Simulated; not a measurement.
# Ga3BiN2: how the settings move a single-point run

Aim: see which settings change the result for Ga3BiN2, by how much, and at what cost. The cell is built on a prototype (ordering on zincblende) and needn't be the phase found in nature.

Computed with an electronic-structure code (reference: DFT, r2SCAN, plane waves, PAW, unless a step's input says otherwise).

1 further run of the same task is left out (for a known fault of the program).

## 1. The starting structure

The structure is trigonal, space group P3m1 (No. 156). Conventional cell: a = 3.199 Å, b = 3.199 Å, c = 11.825 Å, α = 90.00°, β = 90.00°, γ = 120.00°. Around N (site symmetry 3m) lie 4 Ga at 1.95 to 1.99 Å. N (site symmetry 3m) has 4 Ga at 1.95 to 1.96 Å as nearest neighbours. Around Bi (site symmetry 3m) lie 1 Ga at 2.79 Å and 6 Bi at 3.20 Å. Around Ga (site symmetry 3m) lie 4 N at 1.95 Å. Ga (site symmetry 3m) has 3 N at 1.96 Å as nearest neighbours. Around Ga (site symmetry 3m) lie 1 N at 1.99 Å.

Structure file:

```
CELL_PARAMETERS angstrom
3.19916 0.00000 0.00000
-1.59958 2.77055 0.00000
0.00000 0.00000 11.82456
ATOMIC_POSITIONS crystal
N 0.00000 0.00000 0.06026
N 0.33333 0.66667 0.27841
Bi 0.66667 0.33333 0.57071
Ga 0.33333 0.66667 0.11356
Ga 0.66667 0.33333 0.33484
Ga 0.00000 0.00000 0.89222
```

## 2. Reference

File input.yaml:

```yaml
crystal:
  lattice:
    - [3.1991552504, 0.0, 0.0]
    - [-1.5995776252, 2.7705497175, 0.0]
    - [0.0, 0.0, 11.8245641666]
  atoms:
    - { symbol: "N", position: [0.0, 0.0, 0.0602581252] }
    - { symbol: "N", position: [0.3333333333, 0.6666666667, 0.2784101575] }
    - { symbol: Bi, position: [0.6666666667, 0.3333333333, 0.5707114909] }
    - { symbol: Ga, position: [0.3333333333, 0.6666666667, 0.1135570317] }
    - { symbol: Ga, position: [0.6666666667, 0.3333333333, 0.3348391935] }
    - { symbol: Ga, position: [0.0, 0.0, 0.8922240012] }
kpoints:
  mp_grid: { grid: [6, 6, 2] }
hamiltonian:
  xc: r2scan
scf:
  occupations: { method: fermi_dirac, width: 0.02 }
  n_extra_bands: 5
output:
  forces: true
  stress: true
  eigenvalues: true
```

Command:

```sh
$ dft run input.yaml --threads 4 --pin off --max-ram 4608MiB --backend cpu --events-out ev --progress --plain --runs-dir out
```

From the output:

```text
[...]
Basis set: ecut = 500 eV, 2677 PW (Γ), exchange–correlation on 96×96×360 points (64 copies of the dense FFT grid, shifted against one another)
[...]
k-points: 14 of 72 (time reversal used)
[...]
SCF iter   1: F=—  HF=-24552.644007 eV  |F-HF|=—  |Δ(HF+E_count)|=         —  Δρ=1.04e-2  dr2=2.39e-1  dr2_τ=1.90e-1  ethr=1.77e-3  ⟨swp⟩=7.9  Hψ=2123  notcnv=0
preconditioner: auto → LDOS  [insulator: Δε(μ)=0.596 eV  Ē_g=16.876 eV  σ=0.020 eV  W_gap=0.69  n_scr=38 (ndim 8)  ℏωp=29.0 eV  f_vac=0.025  D(μ)=3.97/eV (n_scr^D=38)  ε∞_Penn≈4.0  β→1.0]
SCF iter   2: F=—  HF=-24552.723130 eV  |F-HF|=—  |Δ(HF+E_count)|=   7.91e-2  Δρ=7.22e-3  dr2=7.93e-2  dr2_τ=9.23e-4  ethr=3.74e-4  ⟨swp⟩=3.0  Hψ=1103  notcnv=0  defer=11
[...]
SCF iter  10: F=—  HF=-24552.683397 eV  |F-HF|=—  |Δ(HF+E_count)|=   1.19e-6  Δρ=1.83e-5  dr2=3.83e-7  dr2_τ=2.21e-8  ethr=3.69e-9  ⟨swp⟩=2.0  Hψ=902  notcnv=0  defer=11
SCF iter  11: F=-24552.683397 eV  HF=-24552.683397 eV  |F-HF|=3.86e-8  |Δ(HF+E_count)|=   4.15e-7  Δρ=7.46e-6  dr2=6.20e-8  dr2_τ=3.39e-9  ethr=1.56e-10  ⟨swp⟩=9.1  Hψ=2438  notcnv=0
[...]
SCF converged after 11 iterations
Free energy (F): -24552.683397 eV
[...]
E sigma→0 (E₀):  -24552.680903 eV
[...]
Fermi energy:    9.722259 eV
[...]
  P = ⅓ Tr σ = 0.9209 GPa (9.209 kbar)
[...]
```

Wall time 8.4 s (4 threads of Arm Neoverse N1, shared host); peak memory 0.58 GiB.

## 3. Changed: mp_grid.grid [5, 5, 5]

Changes to input.yaml since step 2:

```diff
@@ -13,3 +13,3 @@
 kpoints:
-  mp_grid: { grid: [6, 6, 2] }
+  mp_grid: { grid: [5, 5, 5] }
 hamiltonian:
```

Command:

```sh
$ dft run input.yaml --threads 4 --pin off --max-ram 4608MiB --backend cpu --events-out ev --progress --plain --runs-dir out
```

The program printed (excerpt; [...] marks lines left out):

```text
Warning: RAYON_NUM_THREADS=4 ignored (pool sized by the plan → 4); use --threads N
scf.n_extra_bands = 5 over 32 filled bands (N_el = 64.0): the run solves 37 bands
[...]
Pseudopotentials: kind: paw
Pseudopotential: N, paw, valence charge 5, recommended cutoff 500 eV (meta_gga), N.paw
Pseudopotential: Bi, paw, valence charge 15, recommended cutoff 500 eV (meta_gga), Bi.paw
Pseudopotential: Ga, paw, valence charge 13, recommended cutoff 500 eV (meta_gga), Ga.paw
Functional definition: r2SCAN
[...]
Crystal: 6 atoms, lattice volume = 104.806 Å³
Basis set: ecut = 500 eV, 2677 PW (Γ), exchange–correlation on 96×96×360 points (64 copies of the dense FFT grid, shifted against one another)
Bands: 37, of which v1, the nominal top of the filled ones, is band 32 counted from 1 (31 counted from 0)
Symmetry: 6 space group operations
Space group: P3m1 (ITA 156), of the structure as read, at distance tolerance 4.7e-5 Å
k-points: 19 of 125 (time reversal used)
[...]
SCF iter   1: F=—  HF=-24552.609255 eV  |F-HF|=—  |Δ(HF+E_count)|=         —  Δρ=1.03e-2  dr2=2.94e-1  dr2_τ=1.87e-1  ethr=1.77e-3  ⟨swp⟩=7.9  Hψ=2858  notcnv=0
[...]
SCF iter  11: F=-24552.659656 eV  HF=-24552.659657 eV  |F-HF|=7.56e-8  |Δ(HF+E_count)|=   7.53e-8  Δρ=5.32e-6  dr2=7.51e-8  dr2_τ=7.64e-10  ethr=1.56e-10  ⟨swp⟩=9.8  Hψ=3182  notcnv=0
[...]
SCF converged after 11 iterations
Free energy (F): -24552.659656 eV
[...]
E sigma→0 (E₀):  -24552.657354 eV
Entropy (-TS):   -0.004605 eV (-0.768 meV/atom)
Fermi energy:    9.065661 eV
[...]
--- Forces (eV/Å), atoms counted from 1 ---
  atom   1  N     -0.00000000    -0.00000000     0.05954859
  atom   2  N     -0.00000000    -0.00000000    -0.02589286
  atom   3  Bi     0.00000000     0.00000000     0.11281004
  atom   4  Ga     0.00000000     0.00000000    -0.02791703
  atom   5  Ga     0.00000000     0.00000000     0.02258606
  atom   6  Ga     0.00000000     0.00000000    -0.14122640
[...]
--- Stress (GPa, compression-positive) ---
        0.744636       0.000000      -0.000000
        0.000000       0.744636      -0.000000
       -0.000000      -0.000000      -0.527243
  P = ⅓ Tr σ = 0.3207 GPa (3.207 kbar)
--- Band table (eV; the first three rows and the last of 19) ---
[...]
```

Run time: 11 s. Hardware: 4 threads of Arm Neoverse N1, shared host; peak memory 0.58 GiB.

Changing the k-point mesh moves the energy by +4.0 meV/atom, and the pressure goes from 0.9 to 0.3 GPa and the largest force goes from 0.10 to 0.14 eV/Å. The energy is not variational in the mesh, so the sign tells nothing.

## 4. Changing settings: occupations.method methfessel_paxton, occupations.width 0.5

Changes to input.yaml since step 2:

```diff
@@ -17,3 +17,3 @@
 scf:
-  occupations: { method: fermi_dirac, width: 0.02 }
+  occupations: { method: methfessel_paxton, width: 0.5 }
   n_extra_bands: 5
```

Command:

```sh
$ dft run input.yaml --threads 4 --pin off --max-ram 4608MiB --backend cpu --events-out ev --progress --plain --runs-dir out
```

The program printed (excerpt; [...] marks lines left out):

```text
Warning: RAYON_NUM_THREADS=4 ignored (pool sized by the plan → 4); use --threads N
scf.n_extra_bands = 5 over 32 filled bands (N_el = 64.0): the run solves 37 bands
[...]
[... 5 set-up lines as earlier in the session ...]
[...]
Crystal: 6 atoms, lattice volume = 104.806 Å³
Basis set: ecut = 500 eV, 2677 PW (Γ), exchange–correlation on 96×96×360 points (64 copies of the dense FFT grid, shifted against one another)
Bands: 37, of which v1, the nominal top of the filled ones, is band 32 counted from 1 (31 counted from 0)
[... 2 set-up lines as earlier in the session ...]
[...]
SCF converged after 9 iterations
Stability not checked: this state was not tested for a lower state beside it, because cold or Methfessel-Paxton smearing, or corrected tetrahedra, fill the levels in a way that the test cannot read (fill_not_monotonic; see scf.lower_state_search)
Free energy (F): -24552.680854 eV
[...]
E sigma→0 (E₀):  -24552.680371 eV
Entropy (-TS):   -0.001931 eV (-0.322 meV/atom)
Fermi energy:    9.542262 eV
[...]
--- Forces (eV/Å), atoms counted from 1 ---
  atom   1  N     -0.00000000    -0.00000000    -0.08156037
  atom   2  N     -0.00000000    -0.00000000    -0.07515225
  atom   3  Bi    -0.00000000    -0.00000000    -0.04413815
  atom   4  Ga     0.00000000     0.00000000     0.09113808
  atom   5  Ga     0.00000000     0.00000000     0.08908484
  atom   6  Ga     0.00000000     0.00000000     0.02072517
[...]
--- Stress (GPa, compression-positive) ---
        1.459460       0.000000      -0.000000
        0.000000       1.459460      -0.000000
       -0.000000      -0.000000      -0.414971
  P = ⅓ Tr σ = 0.8346 GPa (8.346 kbar)
--- Band table (eV; the first three rows and the last of 14) ---
[...]
```

Run time: 7.6 s. Hardware: 4 threads of Arm Neoverse N1, shared host; peak memory 0.57 GiB.

Changing the smearing leaves the energy as it was (+0.1 meV/atom). Cost: 9 SCF cycles against 11.

## 5. Variant: ecutwfc 250

Changes to input.yaml since step 2:

```diff
@@ -23 +23,3 @@
   eigenvalues: true
+basis:
+  ecutwfc: 250
```

Command:

```sh
$ dft run input.yaml --threads 4 --pin off --max-ram 4608MiB --backend cpu --events-out ev --progress --plain --runs-dir out
```

The program printed (excerpt; [...] marks lines left out):

```text
Warning: basis.ecutwfc = 250 eV is below the records' recommended 500 eV, and the density's cutoff is lower with it unless basis.ecutrho_ratio is high enough to keep the records' density cutoff: compare with a run at a higher cutoff
Warning: RAYON_NUM_THREADS=4 ignored (pool sized by the plan → 4); use --threads N
scf.n_extra_bands = 5 over 32 filled bands (N_el = 64.0): the run solves 37 bands
[...]
[... 5 set-up lines as earlier in the session ...]
[...]
Crystal: 6 atoms, lattice volume = 104.806 Å³
Basis set: ecut = 250 eV, 913 PW (Γ), exchange–correlation on 72×72×256 points (64 copies of the dense FFT grid, shifted against one another)
[...]
SCF iter   1: F=—  HF=-24546.118277 eV  |F-HF|=—  |Δ(HF+E_count)|=         —  Δρ=1.99e-2  dr2=2.83e-1  dr2_τ=1.48e-1  ethr=1.77e-3  ⟨swp⟩=7.9  Hψ=2038  notcnv=0
[...]
SCF iter  12: F=-24545.929853 eV  HF=-24545.929853 eV  |F-HF|=1.23e-8  |Δ(HF+E_count)|=   1.01e-7  Δρ=4.35e-6  dr2=2.60e-8  dr2_τ=3.59e-10  ethr=1.56e-10  ⟨swp⟩=7.2  Hψ=1843  notcnv=0
[...]
SCF converged after 12 iterations
Free energy (F): -24545.929853 eV
[...]
E sigma→0 (E₀):  -24545.927380 eV
Entropy (-TS):   -0.004946 eV (-0.824 meV/atom)
Fermi energy:    9.732629 eV
[...]
--- Forces (eV/Å), atoms counted from 1 ---
  atom   1  N     -0.00000000    -0.00000000    -0.27040171
  atom   2  N     -0.00000000    -0.00000000     0.02240839
  atom   3  Bi    -0.00000000    -0.00000000    -0.03376092
  atom   4  Ga     0.00000000     0.00000000     0.08926836
  atom   5  Ga     0.00000000     0.00000000     0.54713916
  atom   6  Ga    -0.00000000     0.00000000    -0.35464230
[...]
--- Stress (GPa, compression-positive) ---
        5.919773       0.000000      -0.000000
        0.000000       5.919773      -0.000000
       -0.000000      -0.000000       2.876793
  P = ⅓ Tr σ = 4.9054 GPa (49.054 kbar)
--- Band table (eV; the first three rows and the last of 14) ---
[...]
```

Wall time 3.8 s (4 threads of Arm Neoverse N1, shared host); peak memory 0.4 GiB.

Changing the cutoff moves the energy by +1.13 eV/atom, and the pressure goes from 0.9 to 4.9 GPa and the largest force goes from 0.10 to 0.55 eV/Å. The lower cutoff gives the higher energy: the smaller basis describes the state less well. The log warns that the cutoff is under what these potentials recommend, so the shift is basis error. Cost: 12 SCF cycles against 11, 3.8 s against 8.4 s.

## 6. Changing settings: ecutwfc 750

Changes to input.yaml since step 2:

```diff
@@ -23 +23,3 @@
   eigenvalues: true
+basis:
+  ecutwfc: 750
```

Command:

```sh
$ dft run input.yaml --threads 4 --pin off --max-ram 4608MiB --backend cpu --events-out ev --progress --plain --runs-dir out
```

The program printed (excerpt; [...] marks lines left out):

```text
Warning: RAYON_NUM_THREADS=4 ignored (pool sized by the plan → 4); use --threads N
scf.n_extra_bands = 5 over 32 filled bands (N_el = 64.0): the run solves 37 bands
[...]
[... 5 set-up lines as earlier in the session ...]
[...]
Crystal: 6 atoms, lattice volume = 104.806 Å³
Basis set: ecut = 750 eV, 4847 PW (Γ), exchange–correlation on 120×120×432 points (64 copies of the dense FFT grid, shifted against one another)
Bands: 37, of which v1, the nominal top of the filled ones, is band 32 counted from 1 (31 counted from 0)
[... 2 set-up lines as earlier in the session ...]
[...]
SCF iter  11: F=-24552.692783 eV  HF=-24552.692783 eV  |F-HF|=2.66e-8  |Δ(HF+E_count)|=   2.33e-7  Δρ=8.51e-6  dr2=8.46e-8  dr2_τ=2.75e-9  ethr=1.56e-10  ⟨swp⟩=10.9  Hψ=2929  notcnv=0
[...]
SCF converged after 11 iterations
Free energy (F): -24552.692783 eV
[...]
E sigma→0 (E₀):  -24552.690289 eV
Entropy (-TS):   -0.004988 eV (-0.831 meV/atom)
Fermi energy:    9.721516 eV
[...]
--- Forces (eV/Å), atoms counted from 1 ---
  atom   1  N     -0.00000000    -0.00000000    -0.09326023
  atom   2  N     -0.00000000    -0.00000000    -0.08829625
  atom   3  Bi    -0.00000000    -0.00000000    -0.04709667
  atom   4  Ga     0.00000000     0.00000000     0.10450429
  atom   5  Ga     0.00000000     0.00000000     0.10281184
  atom   6  Ga     0.00000000     0.00000000     0.02119799
[...]
--- Stress (GPa, compression-positive) ---
        1.602751       0.000000      -0.000000
        0.000000       1.602751      -0.000000
       -0.000000      -0.000000      -0.471967
  P = ⅓ Tr σ = 0.9112 GPa (9.112 kbar)
--- Band table (eV; the first three rows and the last of 14) ---
[...]
```

Wall time 13 s (4 threads of Arm Neoverse N1, shared host); peak memory 0.83 GiB.

Changing the cutoff moves the energy by -1.6 meV/atom. More plane waves (750 against 500 eV) lower the energy, so the reference carries about that much basis error. Cost: 13 s against 8.4 s.

## 7. Changing settings: exchange pbe, correlation pbe, coeff 0.5

Changes to input.yaml since step 2:

```diff
@@ -15,3 +15,3 @@
 hamiltonian:
-  xc: r2scan
+  xc: { exchange: pbe, correlation: pbe, exx: { coeff: 0.5 } }
 scf:
```

Command:

```sh
$ dft run input.yaml --threads 4 --pin off --max-ram 4608MiB --backend cpu --events-out ev --progress --plain --runs-dir out
```

The program printed (excerpt; [...] marks lines left out):

```text
Warning: output.stress: scf.convergence.dr2_threshold = 1e-7 eV (the SCF's general default) is looser than the 6e-10 eV advised for a printed stress (1e-10 eV for each atom of the cell: 6). What an SCF threshold leaves in a stress goes as its square root, and in the free energy as the [...]
Warning: output.stress: scf.exx.energy_threshold = 1e-6 eV is looser than the 6e-8 eV advised for a stress under a hybrid functional (1e-8 eV for each atom of the cell: 6). Every SCF of the exchange loop can meet its threshold on dr2 while the loop round them stops early: no threshold on [...]
Warning: RAYON_NUM_THREADS=4 ignored (pool sized by the plan → 4); use --threads N
scf.n_extra_bands = 5 over 32 filled bands (N_el = 64.0): the run solves 37 bands
[...]
[... 1 set-up line as earlier in the session ...]
Pseudopotential: N, paw, valence charge 5, recommended cutoff 420 eV (normal), N.paw
Pseudopotential: Bi, paw, valence charge 15, recommended cutoff 420 eV (normal), Bi.paw
Pseudopotential: Ga, paw, valence charge 13, recommended cutoff 420 eV (normal), Ga.paw
Functional definition: unnamed
[...]
Crystal: 6 atoms, lattice volume = 104.806 Å³
[...]
hybrid outer 5: dexx = +8.252e-9 eV, tail = 3.38e-10 eV, Δε = 1.07e-4 eV (about 9.97e-6 eV left of the loop's levels), ΔF = 5.75e-4 eV/Å (tail 1.28e-4)
hybrid SCF converged: 5 outer / 48 inner (+14 warm-up), last move |dexx| = 8.25e-9 eV, tail = 3.38e-10 eV
Stability not checked: this state was not tested for a lower state beside it, because the functional holds exact exchange (a hybrid, or Hartree-Fock), whose exchange loop this test does not read (fock_operator; see scf.lower_state_search)
Free energy (F): -24518.889530 eV
Frozen-core exchange: fock
[...]
E sigma→0 (E₀):  -24518.887408 eV
Entropy (-TS):   -0.004244 eV (-0.707 meV/atom)
Fermi energy:    10.130593 eV
[...]
--- Forces (eV/Å), atoms counted from 1 ---
  atom   1  N     -0.00000000    -0.00000000    -0.12262401
  atom   2  N     -0.00000000    -0.00000000     0.02434046
  atom   3  Bi    -0.00000000    -0.00000000    -0.21160327
  atom   4  Ga     0.00000000     0.00000000     0.18091187
  atom   5  Ga     0.00000000     0.00000000    -0.13404141
  atom   6  Ga     0.00000000     0.00000000     0.26296390
[...]
--- Stress (GPa, compression-positive) ---
       -1.468831       0.000000      -0.000000
        0.000000      -1.468831      -0.000000
       -0.000000      -0.000000      -3.774428
  P = ⅓ Tr σ = -2.2374 GPa (-22.374 kbar)
--- Band table (eV; the first three rows and the last of 14) ---
[...]
```

Run time: 2.1 min. Hardware: 4 threads of Arm Neoverse N1, shared host; peak memory 2 GiB.

Total energies don't compare across a change of functional; the pressure goes from 0.9 to -2.2 GPa and the largest force goes from 0.10 to 0.26 eV/Å. At this fixed cell a lower pressure means that this functional prefers a smaller volume than the reference. Cost: 62 SCF cycles against 11, 2.1 min against 8.4 s.

## 8. Changed: exchange pbe, correlation pbe, coeff 0.35

Changes to input.yaml since step 2:

```diff
@@ -15,3 +15,3 @@
 hamiltonian:
-  xc: r2scan
+  xc: { exchange: pbe, correlation: pbe, exx: { coeff: 0.35 } }
 scf:
```

Command:

```sh
$ dft run input.yaml --threads 4 --pin off --max-ram 4608MiB --backend cpu --events-out ev --progress --plain --runs-dir out
```

The program printed (excerpt; [...] marks lines left out):

```text
Warning: output.stress: scf.convergence.dr2_threshold = 1e-7 eV (the SCF's general default) is looser than the 6e-10 eV advised for a printed stress (1e-10 eV for each atom of the cell: 6). What an SCF threshold leaves in a stress goes as its square root, and in the free energy as the [...]
Warning: output.stress: scf.exx.energy_threshold = 1e-6 eV is looser than the 6e-8 eV advised for a stress under a hybrid functional (1e-8 eV for each atom of the cell: 6). Every SCF of the exchange loop can meet its threshold on dr2 while the loop round them stops early: no threshold on [...]
Warning: RAYON_NUM_THREADS=4 ignored (pool sized by the plan → 4); use --threads N
scf.n_extra_bands = 5 over 32 filled bands (N_el = 64.0): the run solves 37 bands
[...]
[... 5 set-up lines as earlier in the session ...]
[...]
Crystal: 6 atoms, lattice volume = 104.806 Å³
[...]
hybrid outer 4: dexx = +4.790e-9 eV, tail = 3.91e-10 eV, Δε = 1.19e-4 eV (about 1.09e-5 eV left of the loop's levels), ΔF = 7.58e-4 eV/Å (tail 1.98e-4)
hybrid SCF converged: 4 outer / 37 inner (+14 warm-up), last move |dexx| = 4.79e-9 eV, tail = 3.91e-10 eV
Stability not checked: this state was not tested for a lower state beside it, because the functional holds exact exchange (a hybrid, or Hartree-Fock), whose exchange loop this test does not read (fock_operator; see scf.lower_state_search)
Free energy (F): -24517.270271 eV
Frozen-core exchange: fock
[...]
E sigma→0 (E₀):  -24517.268149 eV
Entropy (-TS):   -0.004245 eV (-0.707 meV/atom)
Fermi energy:    10.021313 eV
[...]
--- Forces (eV/Å), atoms counted from 1 ---
  atom   1  N     -0.00000000    -0.00000000    -0.10709576
  atom   2  N     -0.00000000    -0.00000000    -0.00212269
  atom   3  Bi    -0.00000000    -0.00000000    -0.12252026
  atom   4  Ga     0.00000000     0.00000000     0.15169818
  atom   5  Ga     0.00000000     0.00000000    -0.02149591
  atom   6  Ga     0.00000000     0.00000000     0.10151101
[...]
--- Stress (GPa, compression-positive) ---
        0.339516       0.000000      -0.000000
        0.000000       0.339516      -0.000000
       -0.000000      -0.000000      -1.893141
  P = ⅓ Tr σ = -0.4047 GPa (-4.047 kbar)
--- Band table (eV; the first three rows and the last of 14) ---
[...]
```

Run time: 1.8 min. Hardware: 4 threads of Arm Neoverse N1, shared host; peak memory 2 GiB.

A change of functional puts the total energy on another scale; the pressure goes from 0.9 to -0.4 GPa and the largest force goes from 0.10 to 0.15 eV/Å. At this fixed cell a lower pressure means that this functional prefers a smaller volume than the reference. Cost: 51 SCF cycles against 11, 1.8 min against 8.4 s.

## 9. Comparison

| run | ending | energy change | pressure (GPa) | gap (eV) | force (eV/Å) | cycles | time |
| --- | --- | --- | --- | --- | --- | --- | --- |
| reference | converged | 0 | 0.9 | 0.00 | 0.10 | 11 | 8.4 s |
| 1: mp_grid.grid [5, 5, 5] | converged | +4.0 meV/atom | 0.3 | 0.00 | 0.14 | 11 | 11 s |
| 2: occupations.method methfessel_paxton, occupations.width 0.5 | converged | +0.1 meV/atom (σ→0) | 0.8 | 0.00 | 0.09 | 9 | 7.6 s |
| 3: ecutwfc 250 | converged | +1.13 eV/atom | 4.9 | 0.00 | 0.55 | 12 | 3.8 s |
| 4: ecutwfc 750 | converged | -1.6 meV/atom | 0.9 | 0.00 | 0.10 | 11 | 13 s |
| 5: exchange pbe, correlation pbe, coeff 0.5 | converged | not comparable | -2.2 | 0.00 | 0.26 | 62 | 2.1 min |
| 6: exchange pbe, correlation pbe, coeff 0.35 | converged | not comparable | -0.4 | 0.00 | 0.15 | 51 | 1.8 min |

Residual by cycle in the longest SCF loop of each run; runs are numbered as in the table. The quantity is the density residual dr2, in eV.

```csv
cycle,reference,run 1,run 2,run 3,run 4,run 5,run 6
1,0.239,0.294,0.268,0.283,0.243,1.3e-4,2.4e-4
3,0.0355,0.0427,0.00692,0.0368,0.034,8.6e-5,5.1e-5
4,0.0175,0.0112,4.0e-4,0.0152,0.0179,8.5e-5,5.0e-5
6,7.0e-4,8.1e-4,7.2e-6,0.00319,5.4e-4,1.6e-6,5.6e-6
7,2.0e-4,6.7e-5,1.1e-6,8.4e-4,1.7e-4,1.4e-6,1.1e-6
9,2.4e-6,3.6e-6,1.1e-8,8.3e-6,3.5e-6,2.7e-7,7.1e-7
10,3.8e-7,3.5e-7,-,1.2e-6,4.3e-7,1.1e-7,7.0e-7
12,-,-,-,2.6e-8,-,3.6e-8,5.3e-8
13,-,-,-,-,-,2.1e-8,4.6e-8
15,-,-,-,-,-,4.9e-10,1.4e-8
16,-,-,-,-,-,2.9e-10,1.2e-8
18,-,-,-,-,-,-,1.5e-10
```

**Reading.** Run 3 ran under the cutoff that the potentials recommend, as the log warns, so basis error is mixed into its values, and swamps them where the cutoff is far short. Of the variants the dearest is «exchange pbe, correlation pbe, coeff 0.5» (2.1 min), the cheapest «ecutwfc 250» (3.8 s), on a shared host.
